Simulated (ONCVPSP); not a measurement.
**Pseudopotential generation for platinum: ONCV, PBE**

Aim: build the potential from the settings below, then test how well it stands in for the atom: other configurations, scattering, ghost states and the plane-wave cutoff that it needs.

The numbers are computed with ONCVPSP 4.0.1.1 (patched build) (PBE, scalar-relativistic, spin-unpolarised reference atom).

### Step 1. The design

The settings as typed:

| Quantity | Value |
| --- | --- |
| element | platinum (Pt, Z = 78) |
| type | optimised norm-conserving Vanderbilt (ONCV) |
| frozen core | [Kr] 4d10 4f14 |
| valence charge | 18 |
| reference configuration | 5s2 5p6 5d8 (charge +2) |
| partial waves | 5s: rc 0.95 bohr, ncon 4, nbas 9, qcut 6.7 1/bohr, 1 projector; 5p: rc 1.75 bohr, ncon 4, nbas 8, qcut 7.1 1/bohr, 2 projectors, debl 2.1 Ha; 5d: rc 1.95 bohr, ncon 5, nbas 9, qcut 8.4 1/bohr, 2 projectors, debl 1.3 Ha |
| local potential | polynomial inside 0.65 bohr (lpopt 2, dvloc0 -1 Ha) |
| core correction | Teter function, fcfact 5.75, rcfact 1.35 |

An earlier all-electron run gives the scale for the radii.

All-electron outer shells of the reference configuration (PBE, scalar-relativistic, ld1.x):

| shell | level (eV) | outermost node (bohr) | outermost maximum (bohr) |
| --- | --- | --- | --- |
| 4f | -91.10 | – | 0.38 |
| 5p | -76.84 | 0.53 | 0.98 |
| 5d | -25.88 | 0.57 | 1.24 |
| 6s | -22.13 | 1.13 | 2.18 |
| 6p | -14.35 | 1.33 | 2.77 |

### Step 2. Generation

File Pt.dat:

```
# ATOM AND REFERENCE CONFIGURATION
# atsym  z   nc   nv     iexc    psfile
  Pt 78.00   10    3        4      upf
#
#   n    l    f
    1    0    2.00
    2    0    2.00
    2    1    6.00
    3    0    2.00
    3    1    6.00
    3    2   10.00
    4    0    2.00
    4    1    6.00
    4    2   10.00
    4    3   14.00
    5    0    2.00
    5    1    6.00
    5    2    8.00
#
# PSEUDOPOTENTIAL AND OPTIMIZATION
# lmax
    2
#
#   l,   rc,      ep,       ncon, nbas, qcut
    0    0.95    0.00    4    9    6.70
    1    1.75    0.00    4    8    7.10
    2    1.95    0.00    5    9    8.40
#
# LOCAL POTENTIAL
# lloc, lpopt,  rc(5),   dvloc0
    4    2    0.65   -1.00
#
# VANDERBILT-KLEINMAN-BYLANDER PROJECTORs
# l, nproj, debl
    0    1    3.50
    1    2    2.10
    2    2    1.30
#
# MODEL CORE CHARGE
# icmod, fcfact, rcfact
    3    5.75    1.35
#
# LOG DERIVATIVE ANALYSIS
# epsh1, epsh2, depsh
   -6.00    5.00    0.04
#
# OUTPUT GRID
# rlmax, drl
    6.00    0.01
#
# TEST CONFIGURATIONS
# ncnf
    4
# nvcnf
#   n    l    f
    4
    5    0    2.00
    5    1    6.00
    5    2    9.00
    6    0    1.00
#
    3
    5    0    2.00
    5    1    6.00
    5    2    9.00
#
    3
    5    0    2.00
    5    1    6.00
    5    2    7.00
#
    4
    5    0    2.00
    5    1    5.00
    5    2    9.00
    6    0    1.00
#
```

Command:

```
$ oncvpsp.x < Pt.dat > Pt.out
```

The output, Pt.out (without the consistency checks and plot data):

```text
ONCVPSP  (Optimized Norm-Conservinng Vanderbilt PSeudopotential)
scalar-relativistic version 4.0.1.1, modified

#   n    l    f        energy (Ha)
    1    0    2.00    -2.8833645E+03
    2    0    2.00    -5.0715874E+02
    2    1    6.00    -4.3956215E+02
    3    0    2.00    -1.1971931E+02
    3    1    6.00    -1.0003817E+02
    3    2   10.00    -7.8717014E+01
    4    0    2.00    -2.6332953E+01
    4    1    6.00    -1.9880081E+01
    4    2   10.00    -1.2048652E+01
    4    3   14.00    -3.3477511E+00
    5    0    2.00    -4.5116062E+00
    5    1    6.00    -2.8239775E+00
    5    2    8.00    -9.5099938E-01

Reference configufation results
  iterations    23
  all-electron total energy (Ha)   -1.84124439D+04

Begin loop to  construct optimized pseudo wave functions
and semi-local pseudopoentials for all angular momenta

Calculating optimized projector #   1

 for l=   0

    Fraction of norm inside rc  0.527959
    Optimizing pswf for qcut=   6.72 a_B^-1,  ecut=  22.57 Ha
    Residual kinetic energy error=  3.71D-02 Ha

    Energy error per electron        Cutoff
         Ha          eV             Ha
         0.01000     0.27211       48.10
         0.00100     0.02721      228.44
         0.00010     0.00272      269.07
         0.00001     0.00027      349.67

WARNING wellstate: negative energy specified for n= 6 l=  1
WARNING scattering state with energy  0.25000000
WARNING will be used for the first projector

   Wellstate for l =  1  n =  7
     eigenvalue =   0.2500
     asymptotic potential =   0.7500
     half-point radius =  4.4759

Calculating optimized projector #   1

 for l=   1

    Fraction of norm inside rc  0.943287
    Optimizing pswf for qcut=   7.11 a_B^-1,  ecut=  25.27 Ha
    Residual kinetic energy error=  1.66D-06 Ha

    Energy error per electron        Cutoff
         Ha          eV             Ha
         0.01000     0.27211       11.62
         0.00100     0.02721       14.58
         0.00010     0.00272       16.84
         0.00001     0.00027       19.40

Calculating optimized projector #   2

 for l=   1

    Fraction of norm inside rc  0.058063
    Optimizing pswf for qcut=   7.11 a_B^-1,  ecut=  25.27 Ha
    Residual kinetic energy error=  1.02D-05 Ha

    Energy error per electron        Cutoff
         Ha          eV             Ha
         0.01000     0.27211        9.21
         0.00100     0.02721       12.27
         0.00010     0.00272       14.97
         0.00001     0.00027       25.84

   Wellstate for l =  2  n =  7
     eigenvalue =   0.3490
     asymptotic potential =   0.8490
     half-point radius =  6.0803

Calculating optimized projector #   1

 for l=   2

    Fraction of norm inside rc  0.776017
    Optimizing pswf for qcut=   8.40 a_B^-1,  ecut=  35.26 Ha
    Residual kinetic energy error=  4.55D-08 Ha

    Energy error per electron        Cutoff
         Ha          eV             Ha
         0.01000     0.27211       15.34
         0.00100     0.02721       19.88
         0.00010     0.00272       23.83
         0.00001     0.00027       27.01

Calculating optimized projector #   2

 for l=   2

    Fraction of norm inside rc  0.056448
    Optimizing pswf for qcut=   8.40 a_B^-1,  ecut=  35.26 Ha
    Residual kinetic energy error=  6.36D-09 Ha

    Energy error per electron        Cutoff
         Ha          eV             Ha
         0.01000     0.27211       12.30
         0.00100     0.02721       17.36
         0.00010     0.00272       21.83
         0.00001     0.00027       25.42

Construct Vanderbilt / Kleinmman-Bylander projectors

B matrix Hermiticity error, ll=   1
   1   2   -3.7143E-04

  Orthonormal projector coefficients  1.7759E+01  1.5706E+00

B matrix Hermiticity error, ll=   2
   1   2   -1.1099E-04

  Orthonormal projector coefficients  1.2244E+01  8.9227E-01

Model core correction analysis
  based on d2Exc/dn_idn_j

d2excae - all-electron derivatives

   -2.980427D-02   -2.563324D-02   -1.356015D-02
   -2.563329D-02   -2.512560D-02   -1.693526D-02
   -1.356018D-02   -1.693524D-02   -1.968205D-02

d2excps - pseudofunction derivatives with no core correction

   -4.382860D-02   -3.549476D-02   -1.742048D-02
   -3.549547D-02   -3.153632D-02   -1.873947D-02
   -1.742105D-02   -1.873953D-02   -2.059154D-02

rms 2nd derivative error    7.222172E-03

rmatch, rhocmatch    0.8115   18.5175

Teter function model core charge with specified parameters

d2excps - pseudofunction derivatives with core correction

   -2.925618D-02   -2.440175D-02   -1.394389D-02
   -2.440189D-02   -2.267392D-02   -1.621306D-02
   -1.394394D-02   -1.621299D-02   -1.975726D-02

rms 2nd derivative error    1.089723E-03

Pseudoatom total energy -120.257566

Diagnostic tests using Vanderbilt-Kleinman-Bylander pseudopotentials
  1 or more projectors used as specified by nproj input data

   l    rcore       rmatch      e in        delta e   norm test  slope test

   0   0.9537949   0.9827542  -4.5116062  -0.0001034   0.9999954   1.0000791

   1   1.7556949   1.8090016  -2.8239775  -0.0000001   1.0001824   1.0001817
   1   1.7556949   1.8090016   0.2500000   0.0000322   1.0003103   1.0003103

   2   1.9552969   2.0146639  -0.9509994  -0.0000009   1.0001011   1.0001146
   2   1.9552969   2.0146639   0.3490006   0.0000124   1.0002891   1.0002891

 Testing for bound ghosts
   n   l    E NL Schr. Eq   E Basis Diag.   E Cutoff

       0                      -11.660682    287.32  WARNING - GHOST(-)
   1   0       -4.511710       -4.510944    287.32

   2   1       -2.823978       -2.823915     98.86

   3   2       -0.951000       -0.950852    116.07

 Testing for highly-localized positive-energy ghosts
       l    <radius>/rc     E Basis Diag.   E Cutoff

       1        0.513902        4.390048     98.86  WARNING - GHOST(+)

Test configuration 0

   n   l     f        eae           eps        diff
   1   0  2.0000-2883.36447650
   2   0  2.0000 -507.15873813
   2   1  6.0000 -439.56215014
   3   0  2.0000 -119.71931376
   3   1  6.0000 -100.03816843
   3   2 10.0000  -78.71701409
   4   0  2.0000  -26.33295258
   4   1  6.0000  -19.88008133
   4   2 10.0000  -12.04865177
   4   3 14.0000   -3.34775115
   5   0  2.0000   -4.51160619   -4.51170962   -1.03D-04
   5   1  6.0000   -2.82397749   -2.82397756   -6.28D-08
   5   2  8.0000   -0.95099938   -0.95100027   -8.84D-07

    Total energies and differences
      AE_ref= -1.84124439D+04  AE_tst= -1.84124439D+04  dif=  0.00D+00
      PS_ref= -1.20257566D+02  PS_tst= -1.20257566D+02  dif=  0.00D+00
      PSP excitation error=  0.00D+00

Test configuration 1

psatom: WARNING lschvkbb convergence error n,l,iter=   2   0   2
ea(ii),et,emin,emax -4.733317E-01 -5.206649E-01 -5.206649E-01 -5.206649E-01
run_config: WARNING for fully non-local PS atom, stg. 2
 WARNING no output for configuration 2

Test configuration 2

   n   l     f        eae           eps        diff
   1   0  2.0000-2882.89240984
   2   0  2.0000 -506.68531004
   2   1  6.0000 -439.08875233
   3   0  2.0000 -119.24688898
   3   1  6.0000  -99.56574982
   3   2 10.0000  -78.24436605
   4   0  2.0000  -25.86106209
   4   1  6.0000  -19.40820667
   4   2 10.0000  -11.57675623
   4   3 14.0000   -2.87621042
   5   0  2.0000   -4.04436786   -4.04452356   -1.56D-04
   5   1  6.0000   -2.36315234   -2.36306787    8.45D-05
   5   2  9.0000   -0.52566799   -0.52565902    8.97D-06

    Total energies and differences
      AE_ref= -1.84124439D+04  AE_tst= -1.84131776D+04  dif= -7.34D-01
      PS_ref= -1.20257566D+02  PS_tst= -1.20991385D+02  dif= -7.34D-01
      PSP excitation error=  7.99D-05

Test configuration 3

   n   l     f        eae           eps        diff
   1   0  2.0000-2883.90083496
   2   0  2.0000 -507.69692379
   2   1  6.0000 -440.10034570
   3   0  2.0000 -120.25504433
   3   1  6.0000 -100.57389057
   3   2 10.0000  -79.25320425
   4   0  2.0000  -26.86717748
   4   1  6.0000  -20.41421329
   4   2 10.0000  -12.58272502
   4   3 14.0000   -3.88099001
   5   0  2.0000   -5.03602414   -5.03630470   -2.81D-04
   5   1  6.0000   -3.33861310   -3.33914273   -5.30D-04
   5   2  7.0000   -1.42458938   -1.42470011   -1.11D-04

    Total energies and differences
      AE_ref= -1.84124439D+04  AE_tst= -1.84112599D+04  dif=  1.18D+00
      PS_ref= -1.20257566D+02  PS_tst= -1.19073328D+02  dif=  1.18D+00
      PSP excitation error= -2.86D-04

Test configuration 4

psatom: WARNING lschvkbb convergence error n,l,iter=   2   0   2
ea(ii),et,emin,emax -8.245871E-01 -9.070458E-01 -9.070458E-01 -9.070458E-01
run_config: WARNING for fully non-local PS atom, stg. 2
 WARNING no output for configuration 5
```

Wall time 5.4 s (1 thread of Neoverse-N1, shared host).

The projector energies used in the p channel were -2.824, 0.250 Ha; the program set a typed value aside.

Partial waves on a coarse radial grid (AE all-electron, PS pseudo):

```
r (bohr)    5p AE   5p PS
   0.098   0.2424  0.0291
   0.195   0.1425  0.1116
   0.292  -0.4900  0.2374
   0.390  -0.5513  0.3935
   0.488  -0.1820  0.5610
   0.585   0.2846  0.7203
   0.682   0.6765  0.8578
   0.780   0.9417  0.9626
   0.878   1.0809  1.0262
   0.975   1.1210  1.0470
   1.072   1.0935  1.0291
   1.170   1.0228  0.9784
   1.268   0.9290  0.9036
   1.365   0.8269  0.8150
   1.463   0.7234  0.7192
   1.560   0.6260  0.6250
   1.658   0.5357  0.5355
   1.755   0.4555  0.4554
   1.852   0.3850  0.3849
   1.950   0.3231  0.3230
   2.047   0.2704  0.2704
   2.145   0.2251  0.2250
   2.242   0.1871  0.1870
   2.340   0.1548  0.1547
   2.438   0.1277  0.1277
   2.535   0.1054  0.1054
```

Densities times 4π (e/bohr³); a dash where the program caps the true core:

```
r (bohr)  pseudo valence  true core  model core
   0.098          0.6835          –       103.8
   0.292           5.162          –       84.93
   0.488           12.35          –       56.15
   0.682           17.46       57.1        29.7
   0.878            17.1       10.6       11.99
   1.072           12.39       2.28       3.529
   1.268           7.667      0.548      0.6431
   1.463           4.374     0.1451     0.04877
   1.658           2.422    0.04083    9.77e-05
   1.852           1.353    0.01203    0.002178
   2.047          0.7656   0.003643    0.000402
   2.242          0.4398   0.001129   2.118e-05
   2.438           0.255  0.0003545    9.62e-05
```

### Step 3. The configuration tests of the same run

2 tests gave no usable energy difference (5s2 5p6 5d9 6s1; 5s2 5p5 5d9 6s1).

Excitation and ionisation energies from 5s2 5p6 5d8, with the error of the potential.

```tsv
valence configuration	charge	ΔE all-electron (eV)	error AE − PS (meV)
5s2 5p6 5d9	+1	-19.966	+2.2
5s2 5p6 5d7	+3	32.217	-7.8
```

### Step 4. Logarithmic derivatives

Taken from the files of the generation run. The phase is arctan(r·R′/R) of the radial function R, unwrapped, with energies in Ha. A pole is an energy at which the radial function vanishes at the test radius. The pseudo phase is shifted by a multiple of π to meet the all-electron one at the reference energy. Levels narrower than the energy grid can be missing from the poles. The last column is the largest difference on the grid between −0.5 and +0.5 Ha.

```tsv
channel	radius (bohr)	reference (Ha)	poles AE	poles PS	window around the reference with phases within 0.05 rad (Ha)	largest difference near zero (rad)
s	0.97	-4.51	3.96	3.38	the whole range	0.005
p	1.78	-2.82	-2.42	-2.42, 4.13	below 3.9	0.000
d	1.98	-0.95	-0.29	-0.29	the whole range	0.000
```

Phases (rad) along the scan:

```
E (Ha)    s AE    s PS    d AE    d PS
 -5.96  -0.630  -0.630   1.381   1.381
 -5.40  -0.821  -0.821   1.367   1.367
 -4.84  -0.967  -0.967   1.349   1.349
 -4.28  -1.079  -1.079   1.326   1.326
 -3.72  -1.165  -1.165   1.293   1.293
 -3.16  -1.234  -1.234   1.244   1.244
 -2.60  -1.288  -1.289   1.158   1.158
 -2.04  -1.334  -1.335   0.957   0.957
 -1.48  -1.371  -1.373   0.104   0.104
 -0.92  -1.404  -1.406  -1.224  -1.224
 -0.36  -1.431  -1.435  -1.547  -1.547
  0.20  -1.456  -1.460  -1.700  -1.700
  0.76  -1.478  -1.483  -1.846  -1.846
  1.32  -1.497  -1.504  -2.098  -2.098
  1.88  -1.515  -1.523  -2.845  -2.847
  2.44  -1.531  -1.542  -3.969  -3.973
  3.00  -1.546  -1.559  -4.355  -4.357
  3.56  -1.561  -1.576  -4.503  -4.505
  4.12  -1.575  -1.593  -4.582  -4.585
  4.68  -1.588  -1.609  -4.634  -4.637
```

### Step 5. Plane-wave cutoff and ghosts

Read off the output, the cutoffs (Ha) at which the residual kinetic energy of the hardest occupied pseudo-wave falls to 1 and 0.1 mHa per electron: 228 Ha and 269 Ha.

The program's own ghost test: GHOST(-) flagged for s at -317.3 eV; GHOST(+) flagged for p at 119.5 eV.

Cutoff (Ha) at which the first wave of each channel reaches a given error (Ha per electron):

```
  error      s     p     d
1.0e-02   48.1  11.6  15.3
3.2e-03  138.0  13.2  17.7
1.0e-03  228.4  14.6  19.9
3.2e-04  252.7  15.7  22.0
1.0e-04  269.1  16.8  23.8
3.2e-05  286.6  18.0  25.4
1.0e-05  349.7  19.4  27.0
```

### Step 6. Summary of results

| quantity | value |
| --- | --- |
| cutoffs for 1 and 0.1 mHa per electron, occupied waves | 228 Ha and 269 Ha |
| bound ghosts | s at -317.30 eV |
| GHOST(+) flags | p at 119 eV |
| largest test error (AE − PS) | -7.8 meV, for 5s2 5p6 5d7 (2 tests unsolved) |
| largest phase difference near zero energy, channels read | 0.005 rad |
| rms error of d²Exc/dn², without and with the model core | 7.22 and 1.09 mHa |
| projector energies reset by the program | p: -2.824, 0.250 Ha |

What this shows: A bound ghost (s) makes it unfit for use: electrons can fall into a state that the atom doesn't have. The worst unpolarised test, 5s2 5p6 5d7, is off by 7.8 meV on 32.2 eV; by total energies transferability rates as good where solved. Atomic tests can pass in spite of a ghost, since they solve only for the levels asked. Of the tests 2 gave no usable energy difference, which is a warning in itself. The potential is very hard: the looser tolerance needs 228 Ha. At the looser tolerance the 5s wave is the slowest; 5d needs 20 Ha. Near zero energy the phases of the channels with partial waves agree within 0.005 rad. The program also flags highly localised states, GHOST(+) (p). 
